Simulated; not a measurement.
# NaF: structure types compared, part 3 of 4

Which of 2 starting structures gives the lowest energy for NaF? Each is relaxed alike.

DFT PBE, scalar-relativistic, plane waves, PAW. The steps go on from the part before.

## (8) Full relaxation (candidate B)

The input, input.yaml:

```yaml
crystal:
  lattice:
    - [4.5122764281, 0.0, 0.0]
    - [0.0, 4.5122764281, 0.0]
    - [0.0, 0.0, 4.5122764281]
  atoms:
    - { symbol: Na, position: [0.134, 0.134, 0.134] }
    - { symbol: Na, position: [0.366, 0.866, 0.634] }
    - { symbol: Na, position: [0.634, 0.366, 0.866] }
    - { symbol: Na, position: [0.866, 0.634, 0.366] }
    - { symbol: F, position: [0.8445, 0.8445, 0.8445] }
    - { symbol: F, position: [0.6555, 0.1555, 0.3445] }
    - { symbol: F, position: [0.3445, 0.6555, 0.1555] }
    - { symbol: F, position: [0.1555, 0.3445, 0.6555] }
basis:
  ecutwfc: 420
kpoints:
  mp_grid: { grid: [6, 6, 6] }
hamiltonian:
  xc: pbe
scf:
  occupations: { method: gaussian, width: 0.02 }
output:
  forces: true
  stress: true
  eigenvalues: true
relax:
  adjacent_minimum: "off"
  f_tol: 0.01
  max_steps: 80
  cell: { stress_tol: 0.05 }
```

Run with:

```bash
$ dft run input.yaml --threads 1 --pin off --max-ram 2560MiB --backend cpu --events-out ev --progress --plain --runs-dir out
```

Log:

```text
Warning: RAYON_NUM_THREADS=1 ignored (pool sized by the plan → 1); use --threads N
Engine: dft, aarch64-unknown-linux-gnu
Pseudopotentials: kind: paw
Pseudopotential: Na, paw, valence charge 9, recommended cutoff 420 eV (normal), Na.paw
Pseudopotential: F, paw, valence charge 7, recommended cutoff 420 eV (normal), F.paw
Functional definition: PBE
  parameter kappa = 0.804
  parameter beta = 0.06672455060314922
  exchange = pbe_x(kappa = kappa, mu = beta*pi^2/3)
  correlation = pbe_c(beta = beta)
Crystal: 8 atoms, lattice volume = 91.873 Å³
Basis set: ecut = 420 eV, 1791 PW (Γ), exchange–correlation on 64×64×64 points (8 copies of the dense FFT grid, shifted against one another)
Bands: 40, of which v1, the nominal top of the filled ones, is band 32 counted from 1 (31 counted from 0)
Symmetry: 12 space group operations
Space group: P213 (ITA 198), of the structure as read, at distance tolerance 4.5e-5 Å
k-points: 24 of 216 (time reversal used)
Non-local potential: Na, projectors of the file, l = 0: 3, l = 1: 2, l = 2: 1
Non-local potential: F, projectors of the file, l = 0: 2, l = 1: 2, l = 2: 1
PAW form: soft (Blöchl's): semilocal exchange-correlation on the pseudo side does not see the compensation charge
PAW one-centre angular grid: Na, 110 points (default); XC on 64 Gauss nodes
PAW one-centre angular grid: F, 110 points (default); XC on 64 Gauss nodes
Initial density: superposition of atomic densities (neutral atoms: chi_scale 0, normalization atom), corrected by the library's trained network
Initial wavefunctions: pseudopotential atomic-orbital guess
Functional: x = pbe(κ = 0.804, μ = 0.2195149727645171), c = pbe(β = 0.06672455060314922)
SCF iter   1: F=—  HF=-9187.073371 eV  |F-HF|=—  |Δ(HF+E_count)|=         —  Δρ=1.27e-3  dr2=9.56e-4  ethr=1.77e-3  ⟨swp⟩=6.5  Hψ=3663  notcnv=0  defer=1
preconditioner: auto → Resta (q_TF=auto, 2.569 Å⁻¹)  ε∞=2.5  [insulator: Δε(μ)=5.396 eV  Ē_g=23.761 eV  σ=0.020 eV  W_gap=1.00  n_scr=26 (ndim 8)  ℏωp=29.0 eV  f_vac=0.061  D(μ)=0.00/eV (n_scr^D=0)  ε∞_Penn≈2.5]
SCF iter   2: F=—  HF=-9187.072827 eV  |F-HF|=—  |Δ(HF+E_count)|=   5.44e-4  Δρ=7.87e-4  dr2=2.76e-4  ethr=1.49e-6  ⟨swp⟩=2.9  Hψ=2100  notcnv=0  defer=84
SCF iter   3: F=—  HF=-9187.073011 eV  |F-HF|=—  |Δ(HF+E_count)|=   1.84e-4  Δρ=3.18e-4  dr2=7.75e-5  ethr=4.32e-7  ⟨swp⟩=3.0  Hψ=1743  notcnv=0  defer=84
SCF iter   4: F=—  HF=-9187.073019 eV  |F-HF|=—  |Δ(HF+E_count)|=   7.23e-6  Δρ=9.94e-5  dr2=4.59e-6  ethr=1.21e-7  ⟨swp⟩=2.9  Hψ=1584  notcnv=0  defer=84
SCF iter   5: F=—  HF=-9187.073018 eV  |F-HF|=—  |Δ(HF+E_count)|=   8.51e-7  Δρ=6.49e-5  dr2=1.95e-6  ethr=7.17e-9  ⟨swp⟩=2.0  Hψ=1632  notcnv=0  defer=84
SCF iter   6: F=-9187.073017 eV  HF=-9187.073017 eV  |F-HF|=2.55e-8  |Δ(HF+E_count)|=   2.41e-7  Δρ=6.98e-6  dr2=2.46e-8  ethr=1.56e-10  ⟨swp⟩=7.0  Hψ=4136  notcnv=0
SCF 1 converged in 6 iterations: F = -9187.073017 eV  dr2 = 2.46e-8
relax step   1: F+E_penalty+E_count = -9187.07301745 eV  Δ(F+E_penalty+E_count) = +0.000e0 eV  max|allowed force component| = 3.271e-1 eV/Å  Δτ_max = 0.0000 Å  P = +3.992 GPa  Ω = 91.873 Å³  (6 SCF iters, dr2 threshold 1.00e-7 eV, accepted)
Crystal: 8 atoms, lattice volume = 94.107 Å³
Basis set: ecut = 420 eV, 1839 PW (Γ), exchange–correlation on 64×64×64 points (8 copies of the dense FFT grid, shifted against one another)
Initial density: handed on by an earlier stage of this run
Initial wavefunctions: those handed on with the density
iter 1 solved again at ethr=2.97e-5 eV; its pass at ethr=3.10e-3 eV (dr2=1.90e-2 eV) is discarded
SCF iter   1: F=—  HF=-9187.217150 eV  |F-HF|=—  |Δ(HF+E_count)|=         —  Δρ=6.92e-3  dr2=1.92e-2  ethr=2.97e-5  ⟨swp⟩=2.0  Hψ=4367  notcnv=0
preconditioner: auto → Resta (q_TF=auto, 2.558 Å⁻¹)  ε∞=2.5  [insulator: Δε(μ)=5.402 eV  Ē_g=23.581 eV  σ=0.020 eV  W_gap=1.00  n_scr=26 (ndim 8)  ℏωp=28.6 eV  f_vac=0.066  D(μ)=0.00/eV (n_scr^D=0)  ε∞_Penn≈2.5]
SCF iter   2: F=—  HF=-9187.211935 eV  |F-HF|=—  |Δ(HF+E_count)|=   5.21e-3  Δρ=3.53e-3  dr2=4.59e-3  ethr=2.97e-5  ⟨swp⟩=3.0  Hψ=1740  notcnv=0
SCF iter   3: F=—  HF=-9187.210798 eV  |F-HF|=—  |Δ(HF+E_count)|=   1.14e-3  Δρ=8.85e-4  dr2=4.38e-4  ethr=7.17e-6  ⟨swp⟩=3.0  Hψ=1824  notcnv=0
SCF iter   4: F=—  HF=-9187.210766 eV  |F-HF|=—  |Δ(HF+E_count)|=   3.20e-5  Δρ=2.26e-4  dr2=3.18e-5  ethr=6.85e-7  ⟨swp⟩=2.0  Hψ=1294  notcnv=0
SCF iter   5: F=—  HF=-9187.210768 eV  |F-HF|=—  |Δ(HF+E_count)|=   1.36e-6  Δρ=5.35e-5  dr2=1.95e-6  ethr=4.97e-8  ⟨swp⟩=2.0  Hψ=1268  notcnv=0
SCF iter   6: F=-9187.210769 eV  HF=-9187.210769 eV  |F-HF|=1.60e-7  |Δ(HF+E_count)|=   1.29e-6  Δρ=1.49e-5  dr2=1.42e-7  ethr=1.25e-9  ⟨swp⟩=5.5  Hψ=3646  notcnv=0
SCF 2 converged in 6 iterations: F = -9187.210769 eV  dr2 = 1.42e-7
relax step   2: F+E_penalty+E_count = -9187.21076916 eV  Δ(F+E_penalty+E_count) = -1.378e-1 eV  max|allowed force component| = 2.842e-1 eV/Å  Δτ_max = 0.0349 Å  P = +2.281 GPa  Ω = 94.107 Å³  energy of the carried Pulay correction = -6.788e-3 eV  (6 SCF iters, dr2 threshold 8.00e-7 eV, accepted)
Crystal: 8 atoms, lattice volume = 97.250 Å³
Basis set: ecut = 420 eV, 1935 PW (Γ), exchange–correlation on 64×64×64 points (8 copies of the dense FFT grid, shifted against one another)
iter 1 solved again at ethr=1.00e-3 eV; its pass at ethr=3.10e-3 eV (dr2=6.42e-1 eV) is discarded
SCF iter   1: F=—  HF=-9187.923535 eV  |F-HF|=—  |Δ(HF+E_count)|=         —  Δρ=3.94e-2  dr2=6.43e-1  ethr=1.00e-3  ⟨swp⟩=1.2  Hψ=4556  notcnv=0
preconditioner: auto → Resta (q_TF=auto, 2.545 Å⁻¹)  ε∞=2.5  [insulator: Δε(μ)=5.542 eV  Ē_g=23.360 eV  σ=0.020 eV  W_gap=1.00  n_scr=26 (ndim 8)  ℏωp=28.2 eV  f_vac=0.067  D(μ)=0.00/eV (n_scr^D=0)  ε∞_Penn≈2.5]
SCF iter   2: F=—  HF=-9187.750328 eV  |F-HF|=—  |Δ(HF+E_count)|=   1.73e-1  Δρ=1.91e-2  dr2=1.53e-1  ethr=1.00e-3  ⟨swp⟩=3.0  Hψ=1444  notcnv=0
SCF iter   3: F=—  HF=-9187.712756 eV  |F-HF|=—  |Δ(HF+E_count)|=   3.76e-2  Δρ=6.37e-3  dr2=2.09e-2  ethr=2.39e-4  ⟨swp⟩=2.9  Hψ=1824  notcnv=0
SCF iter   4: F=—  HF=-9187.707570 eV  |F-HF|=—  |Δ(HF+E_count)|=   5.19e-3  Δρ=1.17e-3  dr2=7.76e-4  ethr=3.26e-5  ⟨swp⟩=2.0  Hψ=1513  notcnv=0
SCF iter   5: F=—  HF=-9187.707627 eV  |F-HF|=—  |Δ(HF+E_count)|=   5.68e-5  Δρ=1.64e-4  dr2=2.69e-5  ethr=1.21e-6  ⟨swp⟩=2.2  Hψ=1328  notcnv=0
SCF iter   6: F=-9187.707651 eV  HF=-9187.707651 eV  |F-HF|=2.83e-7  |Δ(HF+E_count)|=   2.44e-5  Δρ=3.33e-5  dr2=6.57e-7  ethr=1.25e-9  ⟨swp⟩=4.3  Hψ=4637  notcnv=0
SCF 3 converged in 6 iterations: F = -9187.707651 eV  dr2 = 6.57e-7
relax step   3: F+E_penalty+E_count = -9187.70765136 eV  Δ(F+E_penalty+E_count) = -4.969e-1 eV  max|allowed force component| = 2.822e-1 eV/Å  Δτ_max = 0.1951 Å  P = +1.319 GPa  Ω = 97.250 Å³  energy of the carried Pulay correction = -1.606e-2 eV  (6 SCF iters, dr2 threshold 8.00e-7 eV, accepted)
[... from here on, the SCF cycles and remarks between the steps are left out ...]
relax step   4: F+E_penalty+E_count = -9188.34705052 eV  Δ(F+E_penalty+E_count) = -6.394e-1 eV  max|allowed force component| = 4.173e-1 eV/Å  Δτ_max = 0.1952 Å  P = +1.366 GPa  Ω = 98.864 Å³  energy of the carried Pulay correction = -2.071e-2 eV  (7 SCF iters, dr2 threshold 8.00e-7 eV, accepted)
relax step   5: F+E_penalty+E_count = -9189.00093339 eV  Δ(F+E_penalty+E_count) = -6.539e-1 eV  max|allowed force component| = 4.092e-1 eV/Å  Δτ_max = 0.1948 Å  P = +1.525 GPa  Ω = 99.416 Å³  energy of the carried Pulay correction = -2.228e-2 eV  (7 SCF iters, dr2 threshold 8.00e-7 eV, accepted)
relax step   6: F+E_penalty+E_count = -9189.47429368 eV  Δ(F+E_penalty+E_count) = -4.734e-1 eV  max|allowed force component| = 2.008e-1 eV/Å  Δτ_max = 0.1949 Å  P = +0.427 GPa  Ω = 100.694 Å³  energy of the carried Pulay correction = -2.589e-2 eV  (7 SCF iters, dr2 threshold 8.00e-7 eV, accepted)
relax step   7: F+E_penalty+E_count = -9189.65966850 eV  Δ(F+E_penalty+E_count) = -1.854e-1 eV  max|allowed force component| = 9.044e-3 eV/Å  Δτ_max = 0.1986 Å  P = -0.096 GPa  Ω = 101.791 Å³  energy of the carried Pulay correction = -2.894e-2 eV  (8 SCF iters, dr2 threshold 8.00e-7 eV, accepted)
relax step   8: F+E_penalty+E_count = -9189.66059318 eV  Δ(F+E_penalty+E_count) = -9.247e-4 eV  max|allowed force component| = 4.770e-4 eV/Å  Δτ_max = 0.0083 Å  P = +0.006 GPa  Ω = 101.629 Å³  energy of the carried Pulay correction = -2.849e-2 eV  (7 SCF iters, dr2 threshold 2.31e-8 eV, accepted)
relax step   9: F+E_penalty+E_count = -9189.71768000 eV  Δ(F+E_penalty+E_count) = -5.709e-2 eV  max|allowed force component| = 4.715e-4 eV/Å  Δτ_max = 0.0000 Å  P = +1.043 GPa  Ω = 101.629 Å³  stress off target by 1.04e0 GPa  SCF on the basis re-selected at this cell (its energy is not comparable with the rows above)  (8 SCF iters)
relax step  10: F+E_penalty+E_count = -9189.71920105 eV  Δ(F+E_penalty+E_count) = -1.521e-3 eV  max|allowed force component| = 1.184e-3 eV/Å  Δτ_max = 0.0004 Å  P = +0.223 GPa  Ω = 103.337 Å³  energy of the carried Pulay correction = -5.160e-3 eV  (5 SCF iters, dr2 threshold 8.00e-7 eV, accepted)
relax step  11: F+E_penalty+E_count = -9189.71791214 eV  Δ(F+E_penalty+E_count) = +1.289e-3 eV  max|allowed force component| = 1.795e-4 eV/Å  Δτ_max = 0.0007 Å  P = -0.000 GPa  Ω = 103.826 Å³  energy of the carried Pulay correction = -6.789e-3 eV  (5 SCF iters, dr2 threshold 1.25e-7 eV, accepted)
iter 1 solved again at ethr=7.39e-8 eV; its pass at ethr=3.10e-3 eV (dr2=4.73e-5 eV) is discarded
SCF iter   1: F=—  HF=-9189.722835 eV  |F-HF|=—  |Δ(HF+E_count)|=         —  Δρ=3.40e-4  dr2=8.81e-6  ethr=7.39e-8  ⟨swp⟩=3.0  Hψ=5787  notcnv=0
preconditioner: auto → Resta (q_TF=auto, 2.517 Å⁻¹)  ε∞=2.4  [insulator: Δε(μ)=6.092 eV  Ē_g=23.048 eV  σ=0.020 eV  W_gap=1.00  n_scr=26 (ndim 8)  ℏωp=27.3 eV  f_vac=0.138  D(μ)=0.00/eV (n_scr^D=0)  ε∞_Penn≈2.4]
SCF iter   2: F=—  HF=-9189.724093 eV  |F-HF|=—  |Δ(HF+E_count)|=   1.26e-3  Δρ=1.97e-4  dr2=5.08e-6  ethr=1.38e-8  ⟨swp⟩=2.0  Hψ=1920  notcnv=0
SCF iter   3: F=—  HF=-9189.724618 eV  |F-HF|=—  |Δ(HF+E_count)|=   5.25e-4  Δρ=7.86e-5  dr2=1.37e-6  ethr=7.94e-9  ⟨swp⟩=2.0  Hψ=1629  notcnv=0
SCF iter   4: F=—  HF=-9189.724722 eV  |F-HF|=—  |Δ(HF+E_count)|=   1.04e-4  Δρ=2.36e-5  dr2=1.65e-7  ethr=2.14e-9  ⟨swp⟩=2.0  Hψ=1228  notcnv=0
SCF iter   5: F=—  HF=-9189.724730 eV  |F-HF|=—  |Δ(HF+E_count)|=   7.41e-6  Δρ=6.83e-6  dr2=2.53e-8  ethr=2.58e-10  ⟨swp⟩=2.3  Hψ=1391  notcnv=0
SCF iter   6: F=—  HF=-9189.724730 eV  |F-HF|=—  |Δ(HF+E_count)|=   6.12e-9  Δρ=6.20e-7  dr2=2.41e-10  ethr=3.96e-11  ⟨swp⟩=2.0  Hψ=1617  notcnv=0
SCF iter   7: F=-9189.724730 eV  HF=-9189.724730 eV  |F-HF|=3.27e-11  |Δ(HF+E_count)|=  8.97e-10  Δρ=3.00e-7  dr2=5.20e-11  ethr=1.00e-12  ⟨swp⟩=4.0  Hψ=2697  notcnv=0
SCF 12 converged in 7 iterations: F = -9189.724730 eV  dr2 = 5.20e-11
relax step  12: F+E_penalty+E_count = -9189.72472954 eV  Δ(F+E_penalty+E_count) = -6.817e-3 eV  max|allowed force component| = 1.663e-4 eV/Å  Δτ_max = 0.0000 Å  P = +0.034 GPa  Ω = 103.826 Å³  stress off target by 3.41e-2 GPa  SCF on the basis re-selected at this cell (its energy is not comparable with the rows above)  (7 SCF iters)
basis re-selected at this cell: Δ(F+E_penalty+E_count) = -6.817e-3 eV, ΔP = +0.034 GPa vs the last step (what re-selecting the basis moved, of the pressure what is left beyond the Pulay correction that the steps carried, after the strain that the cell walked since its last selection, with what the two solves' SCF thresholds leave and, on support functions, any second-order correction that the steps lacked; it is no measure of the basis error at this ecutwfc). This SCF's stress stands 3.41e-2 GPa from its target on what of the cell is left free (relax.cell.stress_tol is 5.00e-2 GPa) and its largest allowed force component is 1.66e-4 eV/Å (relax.f_tol is 1.00e-2 eV/Å): within both
SCF converged after 7 iterations
Free energy (F): -9189.724730 eV
Harris-Foulkes:  -9189.724730 eV  (|F-HF|=3.27e-11)
Internal energy: -9189.724730 eV  (E = F + TS)
E sigma→0 (E₀):  -9189.724730 eV
Fermi energy:    3.758437 eV
--- Per-component energies (eV) ---
  E_band       = -956.212309
  E_kinetic    = 1315.201514
  E_local      = -6875.189753  (includes V_loc(G=0)·N_el)
  E_nonlocal   = 754.369225
  E_hartree    = 2444.058180
  E_xc         = -480.320338
  E_vxc        = -616.062882  (∫ρ·V_xc dr)
  E_paw        = -1854.353168  (= ΣΔE_a)
  E_vpaw       = -422.655097  (= ΣTr[D̂ρ^β])
  E_aug_tail   = 0.008419  (compensation charges beyond the density's cutoff)
  E_ewald      = -4493.498810
  E_smearing   = -0.000000  (= −TS)
  E_closure    = 0.000000  (closes the sum)
  Σ components = -9189.724730   (vs F -9189.724730, Δ=0.00e0)
--- Forces (eV/Å), atoms counted from 1 ---
  atom   1  Na    -0.00016505    -0.00016505    -0.00016505
  atom   2  Na     0.00016505     0.00016505    -0.00016505
  atom   3  Na    -0.00016505     0.00016505     0.00016505
  atom   4  Na     0.00016505    -0.00016505     0.00016505
  atom   5  F     -0.00016633    -0.00016633    -0.00016633
  atom   6  F      0.00016633     0.00016633    -0.00016633
  atom   7  F     -0.00016633     0.00016633     0.00016633
  atom   8  F      0.00016633    -0.00016633     0.00016633
  max |Σ_I F_I| component: 8.13e-20 eV/Å
--- Stress (GPa, compression-positive) ---
        0.034094      -0.000000       0.000000
       -0.000000       0.034094       0.000000
        0.000000       0.000000       0.034094
  P = ⅓ Tr σ = 0.0341 GPa (0.341 kbar)
--- Band table (eV; the first three rows and the last of 24) ---
  k-point 0: bands = ["-46.4897", "-46.4757", "-46.4757", "-46.4757", "-18.4797", "-18.4797", "-18.4797", "-18.4053", "-18.4053", "-18.4053", "-18.4053", "-18.4053", "-18.4053", "-18.3808", "-18.3596", "-18.3596", "-18.3596", "-18.1642", "-18.1642", "-18.1642", "-0.4945", "-0.4945", "-0.4945", "0.3293", "0.3293", "0.3293", "0.3293", "0.3293", "0.3293", "0.7128", "0.7128", "0.7128", "6.8040", "13.5206", "13.5206", "13.5206", "13.8840", "13.8840", "13.8840", "13.9220"]
  k-point 1: bands = ["-46.4887", "-46.4766", "-46.4757", "-46.4757", "-18.5836", "-18.5784", "-18.5226", "-18.5226", "-18.4746", "-18.4746", "-18.4102", "-18.4102", "-18.4022", "-18.4022", "-18.3626", "-18.3626", "-18.1482", "-18.0592", "-18.0397", "-18.0397", "-0.4671", "-0.4460", "-0.4460", "0.2663", "0.2663", "0.2914", "0.2914", "0.3526", "0.3526", "0.5562", "0.6846", "0.6846", "7.1262", "12.0784", "13.5362", "13.5362", "13.8444", "13.8444", "14.0688", "14.1811"]
  k-point 2: bands = ["-46.4861", "-46.4791", "-46.4756", "-46.4756", "-18.7222", "-18.7163", "-18.6561", "-18.6561", "-18.4609", "-18.4609", "-18.4237", "-18.4237", "-18.3937", "-18.3937", "-18.3709", "-18.3709", "-17.9720", "-17.9291", "-17.8917", "-17.8917", "-0.3609", "-0.3094", "-0.3094", "0.1006", "0.1006", "0.2077", "0.2163", "0.2163", "0.4182", "0.4182", "0.6096", "0.6096", "7.9787", "10.5573", "13.5822", "13.5822", "13.7535", "13.7535", "14.6214", "14.8704"]
  k-point 23: bands = ["-46.4790", "-46.4790", "-46.4790", "-46.4790", "-19.0597", "-19.0597", "-19.0597", "-19.0597", "-18.3704", "-18.3704", "-18.3704", "-18.3704", "-18.3704", "-18.3704", "-18.3704", "-18.3704", "-17.5641", "-17.5641", "-17.5641", "-17.5641", "-0.7787", "-0.7787", "-0.7787", "-0.7787", "0.4816", "0.4816", "0.4816", "0.4816", "0.4816", "0.4816", "0.4816", "0.4816", "11.2419", "11.2419", "11.2419", "11.2419", "12.8312", "12.8312", "12.8312", "12.8312"]
--- Relaxed structure (10 steps of the walk, 10 accepted, 2 SCFs on fresh bases) ---
  F+E_penalty+E_count = -9189.72472954 eV   max|allowed force component| = 1.663e-4 eV/Å   (the final SCF, on the basis selected at the relaxed cell)
  cell:  # Å, volume = 103.8257 Å³
    - [4.700040476788692, 2.5679065925163156e-34, 7.061743129419864e-34]
    - [2.5679065925163156e-34, 4.700040476788692, -5.617295671129437e-35]
    - [8.34569642567802e-34, -5.617295671129437e-35, 4.700040476788692]
  atoms:
    - { symbol: Na, position: [0.2500085258288231, 0.2500085258288231, 0.2500085258288231] }
    - { symbol: Na, position: [0.24999147417117684, 0.7499914741711767, 0.7500085258288234] }
    - { symbol: Na, position: [0.7500085258288234, 0.24999147417117684, 0.7499914741711767] }
    - { symbol: Na, position: [0.7499914741711767, 0.7500085258288234, 0.24999147417117684] }
    - { symbol: F, position: [0.7500077596766632, 0.7500077596766632, 0.7500077596766632] }
    - { symbol: F, position: [0.7499922403233368, 0.24999224032333697, 0.2500077596766631] }
    - { symbol: F, position: [0.25000775967666305, 0.7499922403233368, 0.249992240323337] }
    - { symbol: F, position: [0.24999224032333697, 0.2500077596766631, 0.7499922403233368] }
```

Run time: 81 s. Hardware: 1 thread of Arm Neoverse V2, shared host; peak memory 0.34 GiB.

The steps of the relaxation:

```
step  energy from step 1 (eV/cell)  largest force component (eV/Å)  pressure (GPa)  volume (Å³)
   1                        0.0000                          0.3271            3.99        91.87
   2                       -0.1378                          0.2842            2.28        94.11
   3                       -0.6346                          0.2822            1.32        97.25
   4                       -1.2740                          0.4173            1.37        98.86
   5                       -1.9279                          0.4092            1.53        99.42
   6                       -2.4013                          0.2008            0.43       100.69
   7                       -2.5867                          0.0090           -0.10       101.79
   8                       -2.5876                          0.0005            0.01       101.63
   9                       -2.6447                          0.0005            1.04       101.63
  10                       -2.6462                          0.0012            0.22       103.34
  11                       -2.6449                          0.0002            0.00       103.83
  12                       -2.6517                          0.0002            0.03       103.83
```

Step 1 is the start. Steps 9, 12 each repeat the geometry before them on a plane-wave basis chosen anew, so the energy can jump there without any move.

|  | before | after | change |
| --- | --- | --- | --- |
| a (Å) | 4.512 | 4.700 | +4.2 % |
| b (Å) | 4.512 | 4.700 | +4.2 % |
| c (Å) | 4.512 | 4.700 | +4.2 % |
| volume (Å³/atom) | 11.48 | 12.98 | +13.0 % |
| shortest distance (Å) | 2.263 | 2.350 | +3.9 % |
| space group (0.01 Å) | P2_13 | Fm-3m | changed |

## (9) A run with other settings

Changes to input.yaml since step 8:

```diff
@@ -21,7 +21,8 @@
 scf:
-  occupations: { method: gaussian, width: 0.02 }
+  occupations: { method: methfessel_paxton, width: 1.0 }
+  max_iter: 60
 output:
   forces: true
+  eigenvalues: true
   stress: true
-  eigenvalues: true
 relax:
```

Run with:

```bash
$ dft run input.yaml --threads 1 --pin off --max-ram 2560MiB --backend cpu --events-out ev --progress --plain --runs-dir out
```

Log, cut to the lines that bear on the results:

```text
Warning: RAYON_NUM_THREADS=1 ignored (pool sized by the plan → 1); use --threads N
[...]
band count auto-derived: 43 (N_el = 64.0; filled up to band 32; 40 by the electrons, moments and atoms)
[...]
[... 4 set-up lines as earlier in the session ...]
[...]
Crystal: 8 atoms, lattice volume = 91.873 Å³
[...]
WARN: on these k-points the computed levels leave a gap of 5.4170 eV at the electron count, 5.4 widths of the methfessel_paxton smearing (1.0000 eV); against the step filling of these same bands (every level under the gap full, every level over it empty) smearing changes [...]
    - { symbol: Na, position: [0.25000845225018553, 0.25000845225018553, 0.25000845225018553] }
    - { symbol: Na, position: [0.2499915477498144, 0.7499915477498145, 0.7500084522501855] }
    - { symbol: Na, position: [0.7500084522501854, 0.2499915477498144, 0.7499915477498144] }
    - { symbol: Na, position: [0.7499915477498145, 0.7500084522501854, 0.2499915477498144] }
    - { symbol: F, position: [0.7500078317162564, 0.7500078317162564, 0.7500078317162564] }
    - { symbol: F, position: [0.7499921682837435, 0.24999216828374343, 0.2500078317162565] }
    - { symbol: F, position: [0.2500078317162565, 0.7499921682837435, 0.24999216828374343] }
    - { symbol: F, position: [0.24999216828374343, 0.2500078317162565, 0.7499921682837435] }
```

Run time: 89 s. Hardware: 1 thread of Arm Neoverse V2, shared host; peak memory 0.37 GiB.

[end of part 3 of 4]
